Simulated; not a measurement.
# ScSi2: straining the crystal, a stretch of c alone

How does ScSi2 answer a stretch of c alone between -3 and +3 %? At each strain the rest of the cell is held and the atoms relax, within the symmetry that is left.

Method: DFT PBE, scalar-relativistic, plane waves, PAW.

### 1 The starting structure

The structure is hexagonal, space group P6/mmm (No. 191). Conventional cell: a = 4.036 Å, b = 4.036 Å, c = 3.609 Å, α = 90.00°, β = 90.00°, γ = 120.00°. Sc (site symmetry 6/mmm) is surrounded by 12 Si at 2.95 Å. Si (site symmetry -6m2) has 3 Si at 2.33 Å and 6 Sc at 2.95 Å as nearest neighbours.

Structure file:

```cif
data_structure
_symmetry_space_group_name_H-M 'P6/mmm'
_symmetry_Int_Tables_number 191
_cell_length_a 4.0364
_cell_length_b 4.0364
_cell_length_c 3.6092
_cell_angle_alpha 90.000
_cell_angle_beta 90.000
_cell_angle_gamma 120.000
_cell_volume 50.92
loop_
_atom_site_label
_atom_site_type_symbol
_atom_site_symmetry_multiplicity
_atom_site_Wyckoff_symbol
_atom_site_fract_x
_atom_site_fract_y
_atom_site_fract_z
_atom_site_occupancy
Sc1 Sc 1 a 0.00000 0.00000 0.00000 1
Si1 Si 2 d 0.33333 0.66667 0.50000 1
```

This cell was relaxed beforehand with the same method: volume 16.97 Å³/atom, gap on the mesh none (metal).

### 2 Zero strain

input.yaml

```yaml
crystal:
  lattice:
    - [4.0363679007, 0.0, 0.0]
    - [-2.0181839504, 3.495597141, 0.0]
    - [0.0, 0.0, 3.6092096572]
  atoms:
    - { symbol: Sc, position: [0.0, 0.0, 0.0] }
    - { symbol: Si, position: [0.3333333333, 0.6666666667, 0.5] }
    - { symbol: Si, position: [0.6666666667, 0.3333333333, 0.5] }
basis:
  ecutwfc: 420
kpoints:
  mp_grid: { grid: [12, 12, 12] }
hamiltonian:
  xc: pbe
scf:
  occupations: { method: gaussian, width: 0.1 }
output:
  forces: true
  stress: true
  eigenvalues: true
```

The program printed, shortened:

```text
Warning: RAYON_NUM_THREADS=1 ignored (pool sized by the plan → 1); use --threads N
[...]
Pseudopotentials: kind: paw
Pseudopotential: Sc, paw, valence charge 11, recommended cutoff 420 eV (normal), Sc.paw
Pseudopotential: Si, paw, valence charge 4, recommended cutoff 420 eV (normal), Si.paw
Functional definition: PBE
[...]
Crystal: 3 atoms, lattice volume = 50.924 Å³
Basis set: ecut = 420 eV, 985 PW (Γ), exchange–correlation on 54×54×50 points (8 copies of the dense FFT grid, shifted against one another)
Bands: 14, of which v1, the nominal top of the filled ones, is band 10 counted from 1 (9 counted from 0)
Symmetry: 24 space group operations
Space group: P6/mmm (ITA 191), of the structure as read, at distance tolerance 3.7e-5 Å
k-points: 133 of 1728
[...]
SCF iter   1: F=—  HF=-3408.565016 eV  |F-HF|=—  |Δ(HF+E_count)|=         —  Δρ=2.33e-3  dr2=2.62e-3  ethr=1.77e-3  ⟨swp⟩=5.0  Hψ=10422  notcnv=0
[...]
SCF iter   6: F=-3408.564161 eV  HF=-3408.564161 eV  |F-HF|=1.06e-8  |Δ(HF+E_count)|=   9.67e-8  Δρ=3.98e-6  dr2=1.38e-8  ethr=5.26e-10  ⟨swp⟩=5.5  Hψ=8114  notcnv=0
[...]
SCF converged after 6 iterations
Free energy (F): -3408.564161 eV
[...]
E sigma→0 (E₀):  -3408.561451 eV
Entropy (-TS):   -0.005420 eV (-1.807 meV/atom)
Fermi energy:    10.855091 eV
[...]
--- Forces (eV/Å), atoms counted from 1 ---
  atom   1  Sc     0.00000000    -0.00000000     0.00000000
  atom   2  Si     0.00000000     0.00000000    -0.00000000
  atom   3  Si    -0.00000000    -0.00000000     0.00000000
[...]
--- Stress (GPa, compression-positive) ---
        0.006402       0.000000      -0.000000
       -0.000000       0.006402      -0.000000
       -0.000000      -0.000000      -0.006000
  P = ⅓ Tr σ = 0.0023 GPa (0.023 kbar)
--- Band table (eV; the first three rows and the last of 133) ---
  k-point 0: bands = ["-38.9298", "-17.5853", "-17.5853", "-17.5199", "-1.6817", "7.2227", "7.2227", "9.3057", "9.5935", "9.7306", "11.4976", "11.4976", "12.5544", "12.5544"]
[...]
```

It took 8.4 s on 1 thread of an Arm CPU, shared host; peak memory 0.36 GiB.

This 3-atom setting of the relaxed crystal is the reference for all strained cells.

### 3 At -1.0 %

input.yaml, as its differences from that of step 2:

```diff
@@ -4,3 +4,3 @@
     - [-2.0181839504, 3.495597141, 0.0]
-    - [0.0, 0.0, 3.6092096572]
+    - [0.0, 0.0, 3.5731175607]
   atoms:
```

The program printed, shortened:

```text
Warning: RAYON_NUM_THREADS=1 ignored (pool sized by the plan → 1); use --threads N
[...]
[... 4 set-up lines as earlier in the session ...]
[...]
Crystal: 3 atoms, lattice volume = 50.415 Å³
Basis set: ecut = 420 eV, 959 PW (Γ), exchange–correlation on 54×54×48 points (8 copies of the dense FFT grid, shifted against one another)
Bands: 14, of which v1, the nominal top of the filled ones, is band 10 counted from 1 (9 counted from 0)
[... 2 set-up lines as earlier in the session ...]
k-points: 133 of 1728
[...]
SCF iter   1: F=—  HF=-3408.562797 eV  |F-HF|=—  |Δ(HF+E_count)|=         —  Δρ=2.24e-3  dr2=2.32e-3  ethr=1.77e-3  ⟨swp⟩=5.0  Hψ=10421  notcnv=0
[...]
SCF iter   6: F=-3408.562112 eV  HF=-3408.562112 eV  |F-HF|=1.58e-8  |Δ(HF+E_count)|=   1.07e-7  Δρ=4.67e-6  dr2=2.00e-8  ethr=5.26e-10  ⟨swp⟩=5.5  Hψ=8049  notcnv=0
[...]
SCF converged after 6 iterations
Free energy (F): -3408.562112 eV
[...]
E sigma→0 (E₀):  -3408.559422 eV
Entropy (-TS):   -0.005379 eV (-1.793 meV/atom)
Fermi energy:    10.988776 eV
[...]
--- Forces (eV/Å), atoms counted from 1 ---
  atom   1  Sc     0.00000000     0.00000000     0.00000000
  atom   2  Si    -0.00000000     0.00000000     0.00000000
  atom   3  Si     0.00000000    -0.00000000     0.00000000
[...]
--- Stress (GPa, compression-positive) ---
        0.529908       0.000000       0.000000
        0.000000       0.529908       0.000000
        0.000000       0.000000       1.310550
  P = ⅓ Tr σ = 0.7901 GPa (7.901 kbar)
--- Band table (eV; the first three rows and the last of 133) ---
  k-point 0: bands = ["-38.7615", "-17.4221", "-17.4221", "-17.3491", "-1.5907", "7.2980", "7.2980", "9.5552", "9.6679", "9.8575", "11.5989", "11.5989", "12.7239", "12.7239"]
[...]
```

Wall time 7.8 s (1 thread of an Arm CPU, shared host); peak memory 0.36 GiB.

The cell is held at each strain. Atoms start from the nearest strain of the same sign that is done. Symmetry fixes all atoms here, so a single point is enough.

### 4 The cell strained by +1.0 %

input.yaml, as its differences from that of step 3:

```diff
@@ -4,3 +4,3 @@
     - [-2.0181839504, 3.495597141, 0.0]
-    - [0.0, 0.0, 3.5731175607]
+    - [0.0, 0.0, 3.6453017538]
   atoms:
```

The program printed, shortened:

```text
Warning: RAYON_NUM_THREADS=1 ignored (pool sized by the plan → 1); use --threads N
[...]
[... 4 set-up lines as earlier in the session ...]
[...]
Crystal: 3 atoms, lattice volume = 51.433 Å³
Basis set: ecut = 420 eV, 997 PW (Γ), exchange–correlation on 54×54×50 points (8 copies of the dense FFT grid, shifted against one another)
Bands: 14, of which v1, the nominal top of the filled ones, is band 10 counted from 1 (9 counted from 0)
[... 2 set-up lines as earlier in the session ...]
k-points: 133 of 1728
[...]
SCF iter   1: F=—  HF=-3408.563098 eV  |F-HF|=—  |Δ(HF+E_count)|=         —  Δρ=2.42e-3  dr2=2.95e-3  ethr=1.77e-3  ⟨swp⟩=5.0  Hψ=10403  notcnv=0
[...]
SCF iter   6: F=-3408.562175 eV  HF=-3408.562175 eV  |F-HF|=7.33e-9  |Δ(HF+E_count)|=   8.44e-8  Δρ=3.45e-6  dr2=9.91e-9  ethr=5.26e-10  ⟨swp⟩=5.5  Hψ=8157  notcnv=0
[...]
SCF converged after 6 iterations
Free energy (F): -3408.562175 eV
[...]
E sigma→0 (E₀):  -3408.559263 eV
Entropy (-TS):   -0.005825 eV (-1.942 meV/atom)
Fermi energy:    10.722295 eV
[...]
--- Forces (eV/Å), atoms counted from 1 ---
  atom   1  Sc     0.00000000    -0.00000000     0.00000000
  atom   2  Si     0.00000000     0.00000000    -0.00000000
  atom   3  Si    -0.00000000    -0.00000000     0.00000000
[...]
--- Stress (GPa, compression-positive) ---
       -0.508357       0.000000      -0.000000
        0.000000      -0.508357      -0.000000
       -0.000000      -0.000000      -1.225330
  P = ⅓ Tr σ = -0.7473 GPa (-7.473 kbar)
--- Band table (eV; the first three rows and the last of 133) ---
  k-point 0: bands = ["-39.0941", "-17.7449", "-17.7449", "-17.6862", "-1.7713", "7.1483", "7.1483", "9.0639", "9.5195", "9.6056", "11.3987", "11.3987", "12.3901", "12.3901"]
[...]
```

It took 8.5 s on 1 thread of an Arm CPU, shared host; peak memory 0.36 GiB.

### 5 Strain -2.0 %

input.yaml, as its differences from that of step 4:

```diff
@@ -4,3 +4,3 @@
     - [-2.0181839504, 3.495597141, 0.0]
-    - [0.0, 0.0, 3.6453017538]
+    - [0.0, 0.0, 3.5370254641]
   atoms:
```

The program printed, shortened:

```text
Warning: RAYON_NUM_THREADS=1 ignored (pool sized by the plan → 1); use --threads N
[...]
[... 4 set-up lines as earlier in the session ...]
[...]
Crystal: 3 atoms, lattice volume = 49.906 Å³
Basis set: ecut = 420 eV, 959 PW (Γ), exchange–correlation on 54×54×48 points (8 copies of the dense FFT grid, shifted against one another)
Bands: 14, of which v1, the nominal top of the filled ones, is band 10 counted from 1 (9 counted from 0)
[... 2 set-up lines as earlier in the session ...]
k-points: 133 of 1728
[...]
SCF iter   1: F=—  HF=-3408.556344 eV  |F-HF|=—  |Δ(HF+E_count)|=         —  Δρ=2.14e-3  dr2=2.06e-3  ethr=1.77e-3  ⟨swp⟩=5.0  Hψ=10470  notcnv=0
[...]
SCF iter   6: F=-3408.555715 eV  HF=-3408.555715 eV  |F-HF|=3.10e-8  |Δ(HF+E_count)|=   1.40e-7  Δρ=6.35e-6  dr2=3.81e-8  ethr=5.26e-10  ⟨swp⟩=3.6  Hψ=6851  notcnv=0
[...]
SCF converged after 6 iterations
Free energy (F): -3408.555715 eV
[...]
E sigma→0 (E₀):  -3408.552974 eV
Entropy (-TS):   -0.005482 eV (-1.827 meV/atom)
Fermi energy:    11.121341 eV
[...]
--- Forces (eV/Å), atoms counted from 1 ---
  atom   1  Sc     0.00000000     0.00000000     0.00000000
  atom   2  Si     0.00000000     0.00000000    -0.00000000
  atom   3  Si    -0.00000000    -0.00000000     0.00000000
[...]
--- Stress (GPa, compression-positive) ---
        1.053918      -0.000000       0.000000
       -0.000000       1.053918       0.000000
        0.000000       0.000000       2.731853
  P = ⅓ Tr σ = 1.6132 GPa (16.132 kbar)
--- Band table (eV; the first three rows and the last of 133) ---
  k-point 0: bands = ["-38.5897", "-17.2556", "-17.2556", "-17.1741", "-1.4985", "7.3744", "7.3744", "9.7424", "9.8128", "9.9861", "11.7027", "11.7027", "12.8985", "12.8985"]
[...]
```

It took 7.8 s on 1 thread of an Arm CPU, shared host; peak memory 0.36 GiB.

### 6 The cell strained by +2.0 %

input.yaml, as its differences from that of step 5:

```diff
@@ -4,3 +4,3 @@
     - [-2.0181839504, 3.495597141, 0.0]
-    - [0.0, 0.0, 3.5370254641]
+    - [0.0, 0.0, 3.6813938504]
   atoms:
```

The program printed, shortened:

```text
Warning: RAYON_NUM_THREADS=1 ignored (pool sized by the plan → 1); use --threads N
[...]
[... 4 set-up lines as earlier in the session ...]
[...]
Crystal: 3 atoms, lattice volume = 51.943 Å³
Basis set: ecut = 420 eV, 997 PW (Γ), exchange–correlation on 54×54×50 points (8 copies of the dense FFT grid, shifted against one another)
Bands: 14, of which v1, the nominal top of the filled ones, is band 10 counted from 1 (9 counted from 0)
[... 2 set-up lines as earlier in the session ...]
k-points: 133 of 1728
[...]
SCF iter   1: F=—  HF=-3408.557463 eV  |F-HF|=—  |Δ(HF+E_count)|=         —  Δρ=2.47e-3  dr2=3.27e-3  ethr=1.77e-3  ⟨swp⟩=5.0  Hψ=10370  notcnv=0
[...]
SCF iter   6: F=-3408.556487 eV  HF=-3408.556487 eV  |F-HF|=5.67e-9  |Δ(HF+E_count)|=   7.13e-8  Δρ=3.08e-6  dr2=7.81e-9  ethr=5.26e-10  ⟨swp⟩=5.5  Hψ=8135  notcnv=0
[...]
SCF converged after 6 iterations
Free energy (F): -3408.556487 eV
[...]
E sigma→0 (E₀):  -3408.553139 eV
Entropy (-TS):   -0.006696 eV (-2.232 meV/atom)
Fermi energy:    10.593089 eV
[...]
--- Forces (eV/Å), atoms counted from 1 ---
  atom   1  Sc     0.00000000    -0.00000000     0.00000000
  atom   2  Si     0.00000000     0.00000000     0.00000000
  atom   3  Si    -0.00000000    -0.00000000    -0.00000000
[...]
--- Stress (GPa, compression-positive) ---
       -1.009375       0.000000      -0.000000
       -0.000000      -1.009375      -0.000000
       -0.000000      -0.000000      -2.337101
  P = ⅓ Tr σ = -1.4520 GPa (-14.520 kbar)
--- Band table (eV; the first three rows and the last of 133) ---
  k-point 0: bands = ["-39.2549", "-17.9014", "-17.9014", "-17.8485", "-1.8595", "7.0750", "7.0750", "8.8297", "9.4460", "9.4822", "11.3021", "11.3021", "12.2305", "12.2305"]
[...]
```

Wall time 8.6 s (1 thread of an Arm CPU, shared host); peak memory 0.36 GiB.

### 7 At -3.0 %

input.yaml, as its differences from that of step 6:

```diff
@@ -4,3 +4,3 @@
     - [-2.0181839504, 3.495597141, 0.0]
-    - [0.0, 0.0, 3.6813938504]
+    - [0.0, 0.0, 3.5009333675]
   atoms:
```

The program printed, shortened:

```text
Warning: RAYON_NUM_THREADS=1 ignored (pool sized by the plan → 1); use --threads N
[...]
[... 4 set-up lines as earlier in the session ...]
[...]
Crystal: 3 atoms, lattice volume = 49.396 Å³
Basis set: ecut = 420 eV, 959 PW (Γ), exchange–correlation on 54×54×48 points (8 copies of the dense FFT grid, shifted against one another)
Bands: 14, of which v1, the nominal top of the filled ones, is band 10 counted from 1 (9 counted from 0)
[... 2 set-up lines as earlier in the session ...]
k-points: 133 of 1728
[...]
SCF iter   1: F=—  HF=-3408.545178 eV  |F-HF|=—  |Δ(HF+E_count)|=         —  Δρ=2.05e-3  dr2=1.79e-3  ethr=1.77e-3  ⟨swp⟩=5.0  Hψ=10476  notcnv=0
[...]
SCF iter   6: F=-3408.544624 eV  HF=-3408.544624 eV  |F-HF|=3.53e-8  |Δ(HF+E_count)|=   1.47e-7  Δρ=6.77e-6  dr2=4.29e-8  ethr=5.26e-10  ⟨swp⟩=3.6  Hψ=6859  notcnv=0
[...]
SCF converged after 6 iterations
Free energy (F): -3408.544624 eV
[...]
E sigma→0 (E₀):  -3408.541682 eV
Entropy (-TS):   -0.005884 eV (-1.961 meV/atom)
Fermi energy:    11.252931 eV
[...]
--- Forces (eV/Å), atoms counted from 1 ---
  atom   1  Sc     0.00000000     0.00000000     0.00000000
  atom   2  Si    -0.00000000    -0.00000000    -0.00000000
  atom   3  Si     0.00000000     0.00000000     0.00000000
[...]
--- Stress (GPa, compression-positive) ---
        1.589944      -0.000000       0.000000
       -0.000000       1.589944      -0.000000
        0.000000      -0.000000       4.259309
  P = ⅓ Tr σ = 2.4797 GPa (24.797 kbar)
--- Band table (eV; the first three rows and the last of 133) ---
  k-point 0: bands = ["-38.4155", "-17.0869", "-17.0869", "-16.9963", "-1.4047", "7.4518", "7.4518", "9.8174", "10.0789", "10.1160", "11.8091", "11.8091", "13.0776", "13.0776"]
[...]
```

Run time: 7.8 s. Hardware: 1 thread of an Arm CPU, shared host; peak memory 0.36 GiB.

### 8 At +3.0 %

input.yaml, as its differences from that of step 7:

```diff
@@ -4,3 +4,3 @@
     - [-2.0181839504, 3.495597141, 0.0]
-    - [0.0, 0.0, 3.5009333675]
+    - [0.0, 0.0, 3.717485947]
   atoms:
```

The program printed, shortened:

```text
Warning: RAYON_NUM_THREADS=1 ignored (pool sized by the plan → 1); use --threads N
[...]
[... 4 set-up lines as earlier in the session ...]
[...]
Crystal: 3 atoms, lattice volume = 52.452 Å³
Basis set: ecut = 420 eV, 1009 PW (Γ), exchange–correlation on 54×54×50 points (8 copies of the dense FFT grid, shifted against one another)
Bands: 14, of which v1, the nominal top of the filled ones, is band 10 counted from 1 (9 counted from 0)
[... 2 set-up lines as earlier in the session ...]
k-points: 133 of 1728
[...]
SCF iter   1: F=—  HF=-3408.548436 eV  |F-HF|=—  |Δ(HF+E_count)|=         —  Δρ=2.51e-3  dr2=3.56e-3  ethr=1.77e-3  ⟨swp⟩=5.0  Hψ=10388  notcnv=0
[...]
SCF iter   6: F=-3408.547420 eV  HF=-3408.547420 eV  |F-HF|=3.66e-9  |Δ(HF+E_count)|=   5.97e-8  Δρ=2.71e-6  dr2=5.13e-9  ethr=5.26e-10  ⟨swp⟩=5.6  Hψ=8186  notcnv=0
[...]
SCF converged after 6 iterations
Free energy (F): -3408.547420 eV
[...]
E sigma→0 (E₀):  -3408.543532 eV
Entropy (-TS):   -0.007775 eV (-2.592 meV/atom)
Fermi energy:    10.469296 eV
[...]
--- Forces (eV/Å), atoms counted from 1 ---
  atom   1  Sc     0.00000000    -0.00000000     0.00000000
  atom   2  Si     0.00000000     0.00000000    -0.00000000
  atom   3  Si    -0.00000000    -0.00000000     0.00000000
[...]
--- Stress (GPa, compression-positive) ---
       -1.492142       0.000000      -0.000000
        0.000000      -1.492142      -0.000000
       -0.000000      -0.000000      -3.355655
  P = ⅓ Tr σ = -2.1133 GPa (-21.133 kbar)
--- Band table (eV; the first three rows and the last of 133) ---
  k-point 0: bands = ["-39.4127", "-18.0552", "-18.0552", "-18.0071", "-1.9463", "7.0027", "7.0027", "8.6027", "9.3600", "9.3731", "11.2077", "11.2077", "12.0753", "12.0753"]
[...]
```

Wall time 8.6 s (1 thread of an Arm CPU, shared host); peak memory 0.36 GiB.

### 9 Energy and stress against strain (a metal throughout)

| strain (%) | ΔE (meV/atom) | a (Å) | b (Å) | c (Å) | σxx | σyy | σzz |
| --- | --- | --- | --- | --- | --- | --- | --- |
| -3.0 | 6.6 | 4.036 | 4.036 | 3.501 | 1.59 | 1.59 | 4.26 |
| -2.0 | 2.8 | 4.036 | 4.036 | 3.537 | 1.05 | 1.05 | 2.73 |
| -1.0 | 0.7 | 4.036 | 4.036 | 3.573 | 0.53 | 0.53 | 1.31 |
| +0.0 | 0.0 | 4.036 | 4.036 | 3.609 | 0.01 | 0.01 | -0.01 |
| +1.0 | 0.7 | 4.036 | 4.036 | 3.645 | -0.51 | -0.51 | -1.23 |
| +2.0 | 2.8 | 4.036 | 4.036 | 3.681 | -1.01 | -1.01 | -2.34 |
| +3.0 | 6.0 | 4.036 | 4.036 | 3.717 | -1.49 | -1.49 | -3.36 |

ΔE is over the unstrained cell. Stress in GPa, positive in compression, on the Cartesian axes of the input. 

### 10 Outcome

| quantity | value |
| --- | --- |
| largest energy cost | 6.6 meV/atom at -3.0 % |
| (1/V) d²E/dε² at zero strain, cubic fit | 132 GPa |

The curvature of the energy, 132 GPa, is the elastic constant along c at held a and b. Compression by 3 % costs 6.6 meV/atom and stretching 6.0: bonds stiffen when squeezed and soften when pulled.
